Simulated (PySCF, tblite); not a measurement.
**CH₆B₃NO₃: geometry, infrared bands and NMR shifts**

What infrared bands and NMR shifts should CH₆B₃NO₃ (`NCB1OBOBO1`) show?

Programs: tblite 0.8.0 and PySCF 2.14.0, with density-fitted response routines of our own. Each step states its level of theory. These are calculated values for one molecule in the gas phase, unless marked as measured. Atoms count from 0, in the outputs and in this text.

### 1 Starting geometry

14 atoms, charge 0, multiplicity 1; geometry from: force field or distance geometry start.

Bonds of the start (Å): N0–C1 1.47, C1–B2 1.58, B2–O3 1.48, O3–B4 1.47, B4–O5 1.47, O5–B6 1.47, B6–O7 1.48, O7–B2 1.47, N0–H8 1.04, N0–H9 1.03, C1–H10 1.11, C1–H11 1.09, B4–H12 1.19, B6–H13 1.19.

### 2 Relaxing the molecule with GFN2-xTB

What the job is given:

```
{"job": {"kind": "relax", "xc": "GFN2-xTB", "basis": "xTB"}, "charge": 0, "multiplicity": 1}
N      2.407000    -0.114000     0.110700
C      1.161700    -0.874900     0.261500
B      0.054700     0.086500     0.848200
O     -0.115800     1.476500     0.370100
B     -1.455000     1.541800    -0.220600
O     -2.580300     1.037900     0.577200
B     -2.229300    -0.370600     0.813800
O     -1.010900    -0.542300     1.640900
H      2.238300     0.905800     0.243800
H      3.077100    -0.480500     0.807000
H      1.342700    -1.638900     1.052300
H      0.799200    -1.308200    -0.672800
H     -1.489300     1.295600    -1.382900
H     -2.200900    -1.015300    -0.191400
```

Started as:

```sh
> OMP_NUM_THREADS=1 python probes_run.py task.json out
```

One launch serves the whole session: the jobs run in the order shown.

Standard output:

```text
step      E/eV     max force
  0    -656.48884    3.720
  1    -657.32802    2.324
  2    -657.79436    1.781
  3    -657.92718    1.185
  4    -658.04972    1.118
  5    -658.20672    1.113
  6    -658.39505    1.232
  7    -658.58568    2.050
  8    -658.82692    2.264
  9    -659.20709    1.488
 10    -659.40294    1.226
 11    -659.53481    0.993
 12    -659.74998    0.906
 13    -659.88073    0.938
 14    -659.99279    0.861
 15    -660.06298    0.881
 16    -660.10376    1.255
 17    -660.19632    0.991
 18    -660.23983    0.489
 19    -660.26706    0.476
 20    -660.29394    0.389
 21    -660.31778    0.467
 22    -660.34499    0.414
 23    -660.36420    0.367
 24    -660.37758    0.301
 25    -660.38852    0.315
 26    -660.40073    0.319
 27    -660.41419    0.322
 28    -660.42997    0.341
 29    -660.44979    0.359
 30    -660.47516    0.360
 31    -660.50044    0.386
 32    -660.51937    0.434
 33    -660.53572    0.442
 34    -660.55282    0.383
 35    -660.56582    0.471
 36    -660.58042    0.329
 37    -660.58902    0.213
 38    -660.59535    0.225
 39    -660.59981    0.178
 40    -660.60907    0.186
 41    -660.61246    0.143
 42    -660.61536    0.146
 43    -660.61760    0.134
 44    -660.62044    0.119
 45    -660.62247    0.086
 46    -660.62376    0.104
 47    -660.62483    0.117
 48    -660.62650    0.110
 49    -660.63017    0.144
 50    -660.63621    0.199
 51    -660.64146    0.186
 52    -660.64582    0.210
 53    -660.64867    0.188
 54    -660.65078    0.107
 55    -660.65300    0.123
 56    -660.65430    0.108
 57    -660.65618    0.101
 58    -660.65771    0.102
 59    -660.65897    0.095
 60    -660.66009    0.093
 61    -660.66119    0.090
 62    -660.66233    0.094
 63    -660.66306    0.103
 64    -660.66347    0.074
 65    -660.66375    0.047
 66    -660.66403    0.029
 67    -660.66412    0.028
 68    -660.66423    0.025
 69    -660.66434    0.029
 70    -660.66450    0.031
 71    -660.66466    0.030
 72    -660.66482    0.036
 73    -660.66499    0.034
 74    -660.66520    0.033
 75    -660.66542    0.035
 76    -660.66561    0.043
 77    -660.66574    0.047
 78    -660.66587    0.046
 79    -660.66607    0.042
 80    -660.66631    0.038
 81    -660.66654    0.036
 82    -660.66669    0.025
 83    -660.66679    0.023
 84    -660.66685    0.016
 85    -660.66690    0.016
 86    -660.66694    0.013
 87    -660.66698    0.018
 88    -660.66704    0.023
 89    -660.66711    0.024
 90    -660.66719    0.025
 91    -660.66726    0.021
 92    -660.66731    0.019
 93    -660.66736    0.023
 94    -660.66742    0.029
 95    -660.66749    0.028
 96    -660.66757    0.027
 97    -660.66771    0.032
 98    -660.66799    0.044
 99    -660.66853    0.069
100    -660.66935    0.125
101    -660.67019    0.102
102    -660.67078    0.109
103    -660.67130    0.049
104    -660.67145    0.038
105    -660.67164    0.035
106    -660.67215    0.055
107    -660.67258    0.060
108    -660.67293    0.042
109    -660.67307    0.027
110    -660.67316    0.025
111    -660.67324    0.032
112    -660.67333    0.035
113    -660.67344    0.023
114    -660.67354    0.028
115    -660.67362    0.024
116    -660.67371    0.024
117    -660.67382    0.023
118    -660.67387    0.017
119    -660.67390    0.010
```

The steps of the relaxation: (not every step is listed)

```
step  energy from step 0 (eV)  largest force (eV/Å)
   0                   0.0000                3.7195
   1                  -0.8392                2.3238
   2                  -1.3055                1.7814
   3                  -1.4383                1.1853
   4                  -1.5609                1.1177
   5                  -1.7179                1.1127
   6                  -1.9062                1.2324
   7                  -2.0968                2.0501
   8                  -2.3381                2.2639
  18                  -3.7510                0.4886
  28                  -3.9411                0.3414
  38                  -4.1065                0.2247
  48                  -4.1377                0.1096
  58                  -4.1689                0.1019
  68                  -4.1754                0.0253
  78                  -4.1770                0.0460
  88                  -4.1782                0.0226
  98                  -4.1792                0.0441
 108                  -4.1841                0.0417
 114                  -4.1847                0.0282
 115                  -4.1848                0.0241
 116                  -4.1849                0.0242
 117                  -4.1850                0.0226
 118                  -4.1850                0.0165
 119                  -4.1851                0.0100
```

Close pairs (by a distance rule), those that changed most:

```
  bond  before (Å)  after (Å)  change (Å)
 B6–O7       1.483      1.357      -0.125
 O5–B6       1.471      1.361      -0.110
 B4–O5       1.469      1.359      -0.110
 B2–O3       1.480      1.371      -0.109
 O3–B4       1.465      1.358      -0.107
 B2–O7       1.469      1.369      -0.101
 N0–H8       1.042      1.016      -0.027
B6–H13       1.195      1.170      -0.025
```

The end geometry stands in the next job.

### 3 Infrared spectrum with GFN2-xTB

What the job is given:

```
{"job": {"kind": "ir", "xc": "GFN2-xTB", "basis": "xTB"}, "charge": 0, "multiplicity": 1}
N      2.589024    -0.105834     0.233554
C      1.440866    -0.983285     0.496103
B     -0.005868    -0.309488     0.381096
O     -0.118142     1.017895     0.057103
B     -1.339610     1.602897    -0.043346
O     -2.462443     0.870212     0.178452
B     -2.366212    -0.449024     0.499125
O     -1.145856    -1.034449     0.600148
H      2.498332     0.290398    -0.697046
H      2.561713     0.678124     0.878739
H      1.581571    -1.406327     1.495789
H      1.519267    -1.831602    -0.191400
H     -1.418935     2.737259    -0.318731
H     -3.334386    -1.077247     0.688276
```

Standard output:

```text
mode    cm-1     km/mol
  1      40.3      0.31
  2     102.1      4.89
  3     136.6      2.22
  4     217.9     37.21
  5     225.0     10.02
  6     331.8      2.47
  7     352.6      6.00
  8     485.1     10.57
  9     512.6      3.32
 10     531.7     22.68
 11     680.5     22.53
 12     774.6    236.59
 13     790.0      0.13
 14     800.7      0.56
 15     808.9     84.53
 16     943.9      4.45
 17     978.5     27.01
 18    1012.6     94.09
 19    1017.6     81.31
 20    1040.5      7.77
 21    1053.6      6.67
 22    1105.7     12.99
 23    1117.9     17.50
 24    1182.8      5.75
 25    1246.9    566.20
 26    1276.0    881.51
 27    1296.5    294.30
 28    1307.0      2.70
 29    1459.1      7.53
 30    1576.4     33.19
 31    2643.7    172.47
 32    2648.5    109.47
 33    2937.8     31.93
 34    2958.1     27.84
 35    3380.3      9.35
 36    3405.0      8.58
```

Which atoms move in the most intense modes:

```
cm⁻¹  km/mol                                 atoms
 775   236.6  H13 25 %, H12 23 %, B6 21 %, B4 20 %
 809    84.5  B2 27 %, C1 19 %, H11 19 %, H10 19 %
1013    94.1                     H13 23 %, N0 20 %
1247   566.2             O5 24 %, B2 20 %, B4 15 %
1276   881.5    B6 26 %, O3 15 %, B4 15 %, O7 10 %
1296   294.3  H11 20 %, H10 19 %, C1 17 %, B2 13 %
2644   172.5                              H12 86 %
2648   109.5                              H13 86 %
```

### 4 NMR shieldings: PBE0/pcSseg-1

The job, as its differences from that of step 3:

```diff
@@ -1,2 +1,2 @@
-{"job": {"kind": "ir", "xc": "GFN2-xTB", "basis": "xTB"}, "charge": 0, "multiplicity": 1}
+{"job": {"kind": "nmr", "xc": "PBE0", "basis": "pcSseg-1"}, "charge": 0, "multiplicity": 1}
 N      2.589024    -0.105834     0.233554
```

Method: GIAO PBE0/pcSseg-1 NMR shielding, non-relativistic, gas phase.

Standard output:

```text
coarse grid: 12384 points
cycle   1  E = -396.2379288934  dE =  1.331e+00  |g| = 9.907e-01  |ddm| = 3.303e+00
cycle   2  E = -396.0797146650  dE =  1.582e-01  |g| = 1.375e+00  |ddm| = 1.461e+00
cycle   3  E = -396.4105705150  dE = -3.309e-01  |g| = 6.621e-02  |ddm| = 9.044e-01
cycle   4  E = -396.4112268340  dE = -6.563e-04  |g| = 3.367e-02  |ddm| = 7.589e-02
cycle   5  E = -396.4114794732  dE = -2.526e-04  |g| = 6.257e-03  |ddm| = 3.072e-02
cycle   6  E = -396.4114868278  dE = -7.355e-06  |g| = 1.953e-03  |ddm| = 5.441e-03
final grid: 121680 points
cycle   7  E = -396.4818371971  dE = -5.868e-05  |g| = 1.195e-02  |ddm| = 3.017e-02
cycle   8  E = -396.4818147147  dE =  2.248e-05  |g| = 1.649e-02  |ddm| = 1.757e-02
cycle   9  E = -396.4818640668  dE = -4.935e-05  |g| = 7.285e-04  |ddm| = 1.056e-02
cycle  10  E = -396.4818641724  dE = -1.057e-07  |g| = 2.853e-04  |ddm| = 8.085e-04
cycle  11  E = -396.4818641860  dE = -1.354e-08  |g| = 1.022e-04  |ddm| = 2.175e-04
cycle  12  E = -396.4818641877  dE = -1.769e-09  |g| = 3.161e-05  |ddm| = 8.172e-05
cycle  13  E = -396.4818641879  dE = -1.878e-10  |g| = 6.240e-06  |ddm| = 2.384e-05
converged SCF energy = -396.4818641879

GIAO shielding tensors (ppm)
atom      isotropic    diamagn.    paramagn.     s11        s22        s33       span
  0 N      246.908     316.572     -69.663    211.314    249.292    280.118     68.804
  1 C      152.216     252.958    -100.742    131.991    142.135    182.523     50.532
  2 B       67.934     194.887    -126.953     32.731     78.076     92.997     60.265
  3 O      118.646     397.753    -279.106    -73.886     87.955    341.870    415.756
  4 B       74.359     196.567    -122.208     58.825     68.517     95.735     36.909
  5 O      117.064     393.470    -276.406    -78.114     92.595    336.709    414.824
  6 B       74.548     195.286    -120.738     58.016     69.635     95.993     37.977
  7 O      121.503     396.691    -275.188    -63.400     91.251    336.658    400.058
  8 H       31.289      33.120      -1.831     25.222     28.462     40.183     14.961
  9 H       31.287      32.563      -1.276     25.224     28.443     40.195     14.971
 10 H       28.948      30.045      -1.097     23.818     28.958     34.068     10.249
 11 H       28.938      30.739      -1.801     23.777     28.959     34.078     10.301
 12 H       27.166      29.855      -2.689     23.682     26.824     30.994      7.312
 13 H       27.229      28.969      -1.740     23.772     26.678     31.237      7.464
```

Run time: 16 s. Hardware: 1 thread of Arm Neoverse V2, shared host; peak memory 0.92 GiB.

Shifts follow as δ = σ(reference) − σ, with reference shieldings (ppm) from runs at the same level and on the same kind of geometry: 1H TMS 31.72, 13C TMS 186.9, 15N NH3 267.7, 17O H2O 336.1, 11B BF3·OEt2 100.1. The references are single molecules in the gas phase, so shifts against H2O, NH3, PH3, H3PO4 or CFCl3 are not on the usual liquid scales and can be off by tens of ppm. Atoms listed in one row are averaged.

```
   atoms                                              environment  σ (ppm)  δ (ppm)  δ scaled to CDCl3
      C1                                sp3 CH2 bonded to B and N    152.2     34.7               32.0
H12, H13  hydrogen on a boron bonded to 2 O, in a 6-membered ring    27.20     4.52                  –
H10, H11                 hydrogen on an sp3 CH2 bonded to B and N    28.94     2.77               2.72
  H8, H9                            hydrogen on an amine nitrogen    31.29     0.43                  –
      N0                                           amine nitrogen    246.9     20.8                  –
      B2             boron bonded to C, 2 O, in a 6-membered ring     67.9     32.1                  –
  B4, B6             boron bonded to 2 O, H, in a 6-membered ring     74.5     25.6                  –
      O5               oxygen bonded to 2 B, in a 6-membered ring    117.1    219.0                  –
  O3, O7               oxygen bonded to 2 B, in a 6-membered ring    120.1    216.0                  –
```

The scaled column applies a straight-line fit of computed shieldings to shifts measured in CDCl3 (root-mean-square error 0.16 ppm for H, 1.9 ppm for C).

Charges from the same density, by scheme (e):

```
 atoms  Mulliken    IAO  Hirshfeld  ESP fit
    N0     -0.46  -0.57      -0.25    -0.96
    C1     -0.29  -0.31      -0.10     0.19
    B2      0.61   0.52       0.28     0.97
O3, O7     -0.48  -0.43      -0.21    -0.90
B4, B6      0.51   0.42       0.26     1.07
    O5     -0.47  -0.43      -0.21    -0.84
```

Mayer bond orders: N0–C1 0.99, C1–B2 0.99, B2–O3 1.09, O3–B4 1.10, B4–O5 1.10, O5–B6 1.09, B6–O7 1.11, O7–B2 1.08.

Ring of atoms B2, O3, B4, O5, B6, O7: NICS(0) -1.4, NICS(1) -2.6, NICS(1)zz -2.5 ppm (means of both faces).

### 5 Outcome

```
                                                                    quantity                  value
                                   strongest single infrared mode (GFN2-xTB)  1276 cm⁻¹, 882 km/mol
                                                zero-point energy (GFN2-xTB)          60.6 kcal/mol
                                      13C shifts against TMS (PBE0/pcSseg-1)               34.7 ppm
      1H shifts against TMS (PBE0/pcSseg-1, means over atoms taken as alike)   4.52, 2.77, 0.43 ppm
                                      15N shifts against NH3 (PBE0/pcSseg-1)               20.8 ppm
11B shifts against BF3·OEt2 (PBE0/pcSseg-1, means over atoms taken as alike)         32.1, 25.6 ppm
     17O shifts against H2O (PBE0/pcSseg-1, means over atoms taken as alike)       219.0, 216.0 ppm
```

**Reading.** The optimisation took 119 steps and gained 4.185 eV; among the close pairs (by a distance rule), B6–O7 changed most, from 1.483 to 1.357 Å. No mode is imaginary among the 36: a minimum at this level. The strongest single mode, at 1276 cm⁻¹, is spread over many atoms; the largest shares are those of B6, O3, B4. Unscaled tight-binding wavenumbers are off by several per cent, some by more. Its intensities can rank the bands wrongly.
